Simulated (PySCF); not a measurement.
# SiPd⁻ (quartet): the SCF solver's settings

The same problem is solved with other solver options, one edit a run.

Program: PySCF 2.14.0. Level of theory: method and basis as typed in the scripts. These are calculated values, not measurements.

1 further run of the same task is left out (it didn't finish).

## 1. The starting structure

SiPd⁻ (quartet): 2 atoms, charge -1, spin multiplicity 4.

Bond lengths: Si1–Pd2 2.400 Å.

## 2. The base run

File input.py:

```python
from pyscf import gto, scf, tdscf

mol = gto.M(
    atom='Si 0 0 0; Pd 0 0 2.4',
    basis='x2c-svpall',
    charge=-1,
    spin=3,
    verbose=4,
)
mf = scf.UHF(mol)
mf = mf.sfx2c1e()
mf.kernel()
td = tdscf.TDA(mf)
td.nstates = 8
td.kernel()
td.analyze()
mf.dip_moment()
print('orbital energies (hartree):', [e[max(0, n-3):n+3].round(4) for e, n in zip(mf.mo_energy, mol.nelec)])
```

On the command line:

```
$ python input.py
```

The log of this run is left out.

It gives: E(SCF) = -5331.738618 Eh, ⟨S²⟩ = 3.840, excitations 1.71, 1.71, 1.72, 2.25, 2.25 eV.

The bond length is a typed value, not an optimised one. The dipole of an ion depends on the origin. No search for the lowest state was made; open d or f shells can end in a higher solution. The quartet is typed in the script; nothing here shows that it is the ground state.

## 3. Damping 0.5

Run 1 changes damping: none → 0.5.

input.py, as its differences from that of step 2:

```diff
@@ -11,2 +11,4 @@
 mf = mf.sfx2c1e()
+mf.damp = 0.5
+mf.diis_start_cycle = 8
 mf.kernel()
```

On the command line:

```
$ python input.py
```

Output:

```text
PySCF version 2.14.0

[INPUT] verbose = 4
[INPUT] num. atoms = 2
[INPUT] num. electrons = 61
[INPUT] charge = -1
[INPUT] spin (= nelec alpha-beta = 2S) = 3
[INPUT] symmetry False subgroup None
[INPUT] Mole.unit = angstrom
[INPUT] Symbol           X                Y                Z      unit          X                Y                Z       unit  Magmom
[INPUT]  1 Si     0.000000000000   0.000000000000   0.000000000000 AA    0.000000000000   0.000000000000   0.000000000000 Bohr   0.0
[INPUT]  2 Pd     0.000000000000   0.000000000000   2.400000000000 AA    0.000000000000   0.000000000000   4.535342698956 Bohr   0.0

nuclear repulsion = 141.9958849302
number of shells = 7
number of NR pGTOs = 153
number of NR cGTOs = 71
basis = x2c-svpall
ecp = {}

******** <class 'pyscf.x2c.sfx2c1e.sfX2C1eUHF'> ********
method = sfX2C1eUHF
initial guess = minao
damping factor = 0.5
level_shift factor = 0
DIIS = <class 'pyscf.scf.diis.CDIIS'>
diis_start_cycle = 8
diis_space = 8
diis_damp = 0
SCF conv_tol = 1e-09
SCF conv_tol_grad = None
SCF max_cycles = 50
direct_scf = True
direct_scf_tol = 1e-13
number electrons alpha = 32  beta = 29

******** <class 'pyscf.x2c.sfx2c1e.SpinFreeX2CHelper'> ********
approx = 1e
xuncontract = 1
Set gradient conv threshold to 3.16228e-05
init E= -5331.56961732001
[... the frontier-level lines of each cycle are left out ...]

cycle= 1 E= -5331.69770906929  delta_E= -0.128  |g|= 0.289  |ddm|=  1.2
cycle= 2 E= -5331.72936319924  delta_E= -0.0317  |g|= 0.0645  |ddm|= 0.296
cycle= 3 E= -5331.73303696108  delta_E= -0.00367  |g|= 0.0368  |ddm|= 0.0845
cycle= 4 E= -5331.73471157891  delta_E= -0.00167  |g|= 0.0271  |ddm|= 0.055
cycle= 5 E= -5331.73570936428  delta_E= -0.000998  |g|= 0.0214  |ddm|= 0.0385
cycle= 6 E= -5331.73636563208  delta_E= -0.000656  |g|= 0.0176  |ddm|= 0.0291
cycle= 7 E= -5331.73682803912  delta_E= -0.000462  |g|= 0.0149  |ddm|= 0.0232
cycle= 8 E= -5331.73746472464  delta_E= -0.000637  |g|= 0.0111  |ddm|= 0.0385
cycle= 9 E= -5331.73783738433  delta_E= -0.000373  |g|= 0.0087  |ddm|= 0.0281
cycle= 10 E= -5331.7384892214  delta_E= -0.000652  |g|= 0.00407  |ddm|= 0.0857
cycle= 11 E= -5331.73854343902  delta_E= -5.42e-05  |g|= 0.00262  |ddm|= 0.0155
cycle= 12 E= -5331.73860306452  delta_E= -5.96e-05  |g|= 0.00114  |ddm|= 0.0296
cycle= 13 E= -5331.73861343507  delta_E= -1.04e-05  |g|= 0.000942  |ddm|= 0.0123
cycle= 14 E= -5331.73861655886  delta_E= -3.12e-06  |g|= 0.000452  |ddm|= 0.007
cycle= 15 E= -5331.73861783734  delta_E= -1.28e-06  |g|= 0.000223  |ddm|= 0.00543
cycle= 16 E= -5331.73861818179  delta_E= -3.44e-07  |g|= 9.82e-05  |ddm|= 0.0032
cycle= 17 E= -5331.73861821906  delta_E= -3.73e-08  |g|= 4.98e-05  |ddm|= 0.000593
cycle= 18 E= -5331.73861823596  delta_E= -1.69e-08  |g|= 2.8e-05  |ddm|= 0.00045
cycle= 19 E= -5331.73861824201  delta_E= -6.05e-09  |g|= 1.34e-05  |ddm|= 0.000283
cycle= 20 E= -5331.73861824367  delta_E= -1.66e-09  |g|= 4.8e-06  |ddm|= 0.000169
cycle= 21 E= -5331.73861824387  delta_E= -2.03e-10  |g|= 2.06e-06  |ddm|= 5.7e-05
Extra cycle  E= -5331.73861824388  delta_E= -1.18e-11  |g|= 1.68e-06  |ddm|= 5.01e-06
converged SCF energy = -5331.73861824388  <S^2> = 3.8396004  2S+1 = 4.0445521

******** <class 'pyscf.tdscf.uhf.TDA'> for <class 'pyscf.x2c.sfx2c1e.sfX2C1eUHF'> ********
nstates = 8
deg_eia_thresh = 1.000e-03
wfnsym = None
conv_tol = 1e-05
eigh lindep = 1e-12
eigh level_shift = 0
eigh max_cycle = 100

Excitation energies (eV)
[1.71226729 1.71226729 1.71611882 2.24756081 2.24756081 2.35237731
 2.55528671 2.55528671]

** Excitation energies and oscillator strengths **
Excited State   1:      1.71227 eV    724.09 nm  f=0.0075
      25a ->   33a      0.36302
      25a ->   36a     -0.15513
      26a ->   33a      0.19674
      32a ->   33a      0.82336
      32a ->   36a     -0.13491
      32a ->   37a      0.18481
      25b ->   30b     -0.14062
Excited State   2:      1.71227 eV    724.09 nm  f=0.0075
      25a ->   33a     -0.19674
      26a ->   33a      0.36302
      26a ->   36a     -0.15513
      31a ->   33a      0.82336
      31a ->   36a     -0.13491
      31a ->   37a      0.18481
      26b ->   30b     -0.14062
Excited State   3:      1.71612 eV    722.47 nm  f=0.0395
      29a ->   33a      0.42272
      29a ->   36a     -0.17228
      30a ->   33a     -0.84074
      30a ->   36a      0.19323
      30a ->   37a     -0.13890
Excited State   4:      2.24756 eV    551.64 nm  f=0.0000
      28a ->   33a      0.13114
      27b ->   30b     -0.11665
      28b ->   30b     -0.83144
      28b ->   31b     -0.28671
      28b ->   36b      0.36207
      28b ->   37b     -0.16680
      28b ->   43b      0.11099
Excited State   5:      2.24756 eV    551.64 nm  f=0.0000
      27a ->   33a     -0.13114
      27b ->   30b      0.83144
      27b ->   31b      0.28671
      27b ->   36b     -0.36207
      27b ->   37b      0.16680
      27b ->   43b     -0.11099
      28b ->   30b     -0.11665
Excited State   6:      2.35238 eV    527.06 nm  f=0.0012
      24b ->   30b      0.26275
      24b ->   36b     -0.16607
      29b ->   30b     -0.81075
      29b ->   31b     -0.34826
      29b ->   36b      0.27043
Excited State   7:      2.55529 eV    485.21 nm  f=0.0033
      31a ->   33a      0.19818
      26b ->   30b      0.82996
      26b ->   31b      0.28491
      26b ->   36b     -0.36243
      26b ->   37b      0.14132
      26b ->   43b     -0.11035
Excited State   8:      2.55529 eV    485.21 nm  f=0.0033
      32a ->   33a     -0.19818
      25b ->   30b     -0.82996
      25b ->   31b     -0.28491
      25b ->   36b      0.36243
      25b ->   37b     -0.14132
      25b ->   43b      0.11035

** Transition electric dipole moments (AU) **
state          X           Y           Z        Dip. S.      Osc.
  1         0.2260      0.3568      0.0000      0.1783      0.0075
  2         0.3568     -0.2260     -0.0000      0.1783      0.0075
  3         0.0000      0.0000     -0.9694      0.9398      0.0395
  4        -0.0000     -0.0000      0.0000      0.0000      0.0000
  5         0.0000      0.0000      0.0000      0.0000      0.0000
  6        -0.0000     -0.0000     -0.1419      0.0201      0.0012
  7         0.2272     -0.0286     -0.0000      0.0524      0.0033
  8        -0.0286     -0.2272      0.0000      0.0524      0.0033

** Transition velocity dipole moments (imaginary part, AU) **
state          X           Y           Z        Dip. S.      Osc.
  1         0.0331      0.0523      0.0000      0.0038      0.0406
  2         0.0523     -0.0331     -0.0000      0.0038      0.0406
  3         0.0000      0.0000     -0.0089      0.0001      0.0008
  4        -0.0000     -0.0000      0.0000      0.0000      0.0000
  5         0.0000     -0.0000      0.0000      0.0000      0.0000
  6        -0.0000     -0.0000     -0.0001      0.0000      0.0000
  7         0.0391     -0.0049     -0.0000      0.0015      0.0110
  8        -0.0049     -0.0391      0.0000      0.0015      0.0110

** Transition magnetic dipole moments (imaginary part, AU) **
state          X           Y           Z
  1        -0.2921      0.1850     -0.0000
  2         0.1850      0.2921      0.0000
  3        -0.0000      0.0000     -0.0000
  4         0.0000     -0.0000     -0.0000
  5         0.0000      0.0000      0.0000
  6        -0.0000      0.0000      0.0000
  7        -0.0174     -0.1381     -0.0000
  8        -0.1381      0.0174     -0.0000
Dipole moment(X, Y, Z, Debye): -0.00000, -0.00000, -3.17069
orbital energies (hartree): [array([-0.0544, -0.0501, -0.0501,  0.1985,  0.3288,  0.3288]), array([-0.1623, -0.1623, -0.1308,  0.1859,  0.276 ,  0.2933])]
```

It took 20 s on 1 thread, shared host.

Result: E(SCF) = -5331.738618 Eh (no change), 21 cycles, ⟨S²⟩ = 3.840, excitations 1.71, 1.71, 1.72, 2.25, 2.25 eV.

The script also starts DIIS later, which adds to the count of cycles.

The absorption lines that the run found.

```csv
excitation energy (eV),relative intensity
1.71,38
1.72,100
2.35,3
2.56,17
```

## 4. Initial guess hcore

Run 2 changes initial guess: minao → hcore.

input.py, as its differences from that of step 2:

```diff
@@ -11,2 +11,3 @@
 mf = mf.sfx2c1e()
+mf.init_guess = 'hcore'
 mf.kernel()
```

On the command line:

```
$ python input.py
```

Output:

```text
PySCF version 2.14.0

[INPUT] verbose = 4
[INPUT] num. atoms = 2
[INPUT] num. electrons = 61
[INPUT] charge = -1
[INPUT] spin (= nelec alpha-beta = 2S) = 3
[INPUT] symmetry False subgroup None
[INPUT] Mole.unit = angstrom
[INPUT] Symbol           X                Y                Z      unit          X                Y                Z       unit  Magmom
[INPUT]  1 Si     0.000000000000   0.000000000000   0.000000000000 AA    0.000000000000   0.000000000000   0.000000000000 Bohr   0.0
[INPUT]  2 Pd     0.000000000000   0.000000000000   2.400000000000 AA    0.000000000000   0.000000000000   4.535342698956 Bohr   0.0

nuclear repulsion = 141.9958849302
number of shells = 7
number of NR pGTOs = 153
number of NR cGTOs = 71
basis = x2c-svpall
ecp = {}

******** <class 'pyscf.x2c.sfx2c1e.sfX2C1eUHF'> ********
method = sfX2C1eUHF
initial guess = hcore
damping factor = 0
level_shift factor = 0
DIIS = <class 'pyscf.scf.diis.CDIIS'>
diis_start_cycle = 1
diis_space = 8
diis_damp = 0
SCF conv_tol = 1e-09
SCF conv_tol_grad = None
SCF max_cycles = 50
direct_scf = True
direct_scf_tol = 1e-13
number electrons alpha = 32  beta = 29

******** <class 'pyscf.x2c.sfx2c1e.SpinFreeX2CHelper'> ********
approx = 1e
xuncontract = 1
Set gradient conv threshold to 3.16228e-05
Initial guess from hcore.
[... the frontier-level lines of each cycle are left out ...]

init E= -5138.24075482438

cycle= 1 E= -4825.73971068947  delta_E=  313  |g|= 16.2  |ddm|= 71.7

cycle= 2 E= -5119.78183430332  delta_E= -294  |g|= 8.88  |ddm|= 71.7

cycle= 3 E= -5226.62137867002  delta_E= -107  |g|= 4.37  |ddm|= 16.4

cycle= 4 E= -5293.17971065576  delta_E= -66.6  |g|= 7.52  |ddm|= 16.4
cycle= 5 E= -5289.58097145518  delta_E=  3.6  |g|= 9.06  |ddm|= 1.95
cycle= 6 E= -5289.6479237998  delta_E= -0.067  |g|= 9.05  |ddm|= 0.0217

cycle= 7 E= -5292.72498977271  delta_E= -3.08  |g|= 7.99  |ddm|= 1.13

cycle= 8 E= -5292.87109551294  delta_E= -0.146  |g|= 7.92  |ddm|= 0.0828

cycle= 9 E= -5293.78301458473  delta_E= -0.912  |g|= 7.44  |ddm|= 0.512
cycle= 10 E= -5295.57953633076  delta_E= -1.8  |g|= 6.98  |ddm|= 0.726

[... 12 lines of further cycles left out ...]
cycle= 22 E= -5331.73849145132  delta_E= -0.000362  |g|= 0.0036  |ddm|= 0.0657
cycle= 23 E= -5331.738578184  delta_E= -8.67e-05  |g|= 0.00193  |ddm|= 0.0348
cycle= 24 E= -5331.73860657492  delta_E= -2.84e-05  |g|= 0.00106  |ddm|= 0.0197
cycle= 25 E= -5331.73861610773  delta_E= -9.53e-06  |g|= 0.000487  |ddm|= 0.0119
cycle= 26 E= -5331.73861799932  delta_E= -1.89e-06  |g|= 0.000167  |ddm|= 0.00532
cycle= 27 E= -5331.73861820378  delta_E= -2.04e-07  |g|= 7.52e-05  |ddm|= 0.00185
cycle= 28 E= -5331.73861823741  delta_E= -3.36e-08  |g|= 2.87e-05  |ddm|= 0.000865
cycle= 29 E= -5331.7386182421  delta_E= -4.69e-09  |g|= 1.71e-05  |ddm|= 0.000326
cycle= 30 E= -5331.73861824327  delta_E= -1.17e-09  |g|= 7.89e-06  |ddm|= 0.000154
cycle= 31 E= -5331.73861824358  delta_E= -3.06e-10  |g|= 4.87e-06  |ddm|= 6.47e-05
Extra cycle  E= -5331.73861824366  delta_E= -8.28e-11  |g|= 3.95e-06  |ddm|= 1.88e-05
converged SCF energy = -5331.73861824366  <S^2> = 3.8395591  2S+1 = 4.0445317

******** <class 'pyscf.tdscf.uhf.TDA'> for <class 'pyscf.x2c.sfx2c1e.sfX2C1eUHF'> ********
nstates = 8
deg_eia_thresh = 1.000e-03
wfnsym = None
conv_tol = 1e-05
eigh lindep = 1e-12
eigh level_shift = 0
eigh max_cycle = 100

Excitation energies (eV)
[1.71229302 1.71229306 1.71627302 2.24742249 2.24742249 2.35217488
 2.55511848 2.55511853]

** Excitation energies and oscillator strengths **
Excited State   1:      1.71229 eV    724.08 nm  f=0.0075
      26a ->   33a     -0.41286
      26a ->   36a      0.17645
      26a ->   37a     -0.11063
      32a ->   33a     -0.82547
      32a ->   36a      0.13525
      32a ->   37a     -0.18527
      25b ->   30b      0.16521
Excited State   2:      1.71229 eV    724.08 nm  f=0.0075
      25a ->   33a     -0.41286
      25a ->   36a      0.17645
      25a ->   37a     -0.11063
      31a ->   33a     -0.82547
      31a ->   36a      0.13525
      31a ->   37a     -0.18527
      26b ->   30b      0.16521
Excited State   3:      1.71627 eV    722.40 nm  f=0.0395
      29a ->   33a     -0.42270
      29a ->   36a      0.17229
      30a ->   33a      0.84075
      30a ->   36a     -0.19322
      30a ->   37a      0.13891
Excited State   4:      2.24742 eV    551.67 nm  f=0.0000
      28a ->   33a     -0.13384
      27b ->   30b      0.18782
      28b ->   30b      0.81831
      28b ->   31b      0.28218
      28b ->   36b     -0.35635
      28b ->   37b      0.16416
      28b ->   43b     -0.10924
Excited State   5:      2.24742 eV    551.67 nm  f=0.0000
      27a ->   33a     -0.13384
      27b ->   30b      0.81831
      27b ->   31b      0.28218
      27b ->   36b     -0.35635
      27b ->   37b      0.16416
      27b ->   43b     -0.10924
      28b ->   30b     -0.18782
Excited State   6:      2.35217 eV    527.10 nm  f=0.0012
      24b ->   30b     -0.26275
      24b ->   36b      0.16606
      29b ->   30b      0.81075
      29b ->   31b      0.34823
      29b ->   36b     -0.27045
Excited State   7:      2.55512 eV    485.24 nm  f=0.0033
      31a ->   33a     -0.21247
      26b ->   30b     -0.83524
      26b ->   31b     -0.28672
      26b ->   36b      0.36473
      26b ->   37b     -0.14221
      26b ->   43b      0.11105
Excited State   8:      2.55512 eV    485.24 nm  f=0.0033
      32a ->   33a      0.21247
      25b ->   30b      0.83524
      25b ->   31b      0.28672
      25b ->   36b     -0.36473
      25b ->   37b      0.14221
      25b ->   43b     -0.11105

** Transition electric dipole moments (AU) **
state          X           Y           Z        Dip. S.      Osc.
  1        -0.4202      0.0426     -0.0000      0.1784      0.0075
  2        -0.0426     -0.4202     -0.0000      0.1784      0.0075
  3        -0.0000     -0.0000      0.9694      0.9397      0.0395
  4         0.0000      0.0000      0.0000      0.0000      0.0000
  5         0.0000      0.0000     -0.0000      0.0000      0.0000
  6         0.0000      0.0000      0.1420      0.0202      0.0012
  7        -0.0236     -0.2278      0.0000      0.0525      0.0033
  8         0.2278     -0.0236     -0.0000      0.0525      0.0033

** Transition velocity dipole moments (imaginary part, AU) **
state          X           Y           Z        Dip. S.      Osc.
  1        -0.0616      0.0062     -0.0000      0.0038      0.0406
  2        -0.0062     -0.0616     -0.0000      0.0038      0.0406
  3        -0.0000     -0.0000      0.0089      0.0001      0.0008
  4         0.0000      0.0000      0.0000      0.0000      0.0000
  5         0.0000     -0.0000     -0.0000      0.0000      0.0000
  6         0.0000      0.0000      0.0001      0.0000      0.0000
  7        -0.0041     -0.0392      0.0000      0.0015      0.0110
  8         0.0392     -0.0041     -0.0000      0.0015      0.0110

** Transition magnetic dipole moments (imaginary part, AU) **
state          X           Y           Z
  1        -0.0349     -0.3440     -0.0000
  2         0.3440     -0.0349      0.0000
  3         0.0000     -0.0000      0.0000
  4        -0.0000      0.0000      0.0000
  5         0.0000      0.0000      0.0000
  6         0.0000     -0.0000      0.0000
  7        -0.1384      0.0143     -0.0000
  8        -0.0143     -0.1384     -0.0000
Dipole moment(X, Y, Z, Debye): -0.00000, -0.00000, -3.17039
orbital energies (hartree): [array([-0.0544, -0.0501, -0.0501,  0.1985,  0.3289,  0.3289]), array([-0.1623, -0.1623, -0.1308,  0.1859,  0.276 ,  0.2933])]
```

Wall time 20 s (1 thread, shared host).

This run: E(SCF) = -5331.738618 Eh (no change), 31 cycles, ⟨S²⟩ = 3.840, excitations 1.71, 1.71, 1.72, 2.25, 2.25 eV.

The absorption lines that the run found.

```
excitation energy (eV)  relative intensity
                  1.71                  38
                  1.72                 100
                  2.35                   3
                  2.56                  17
```

(Part 1 of 2 ends here.)
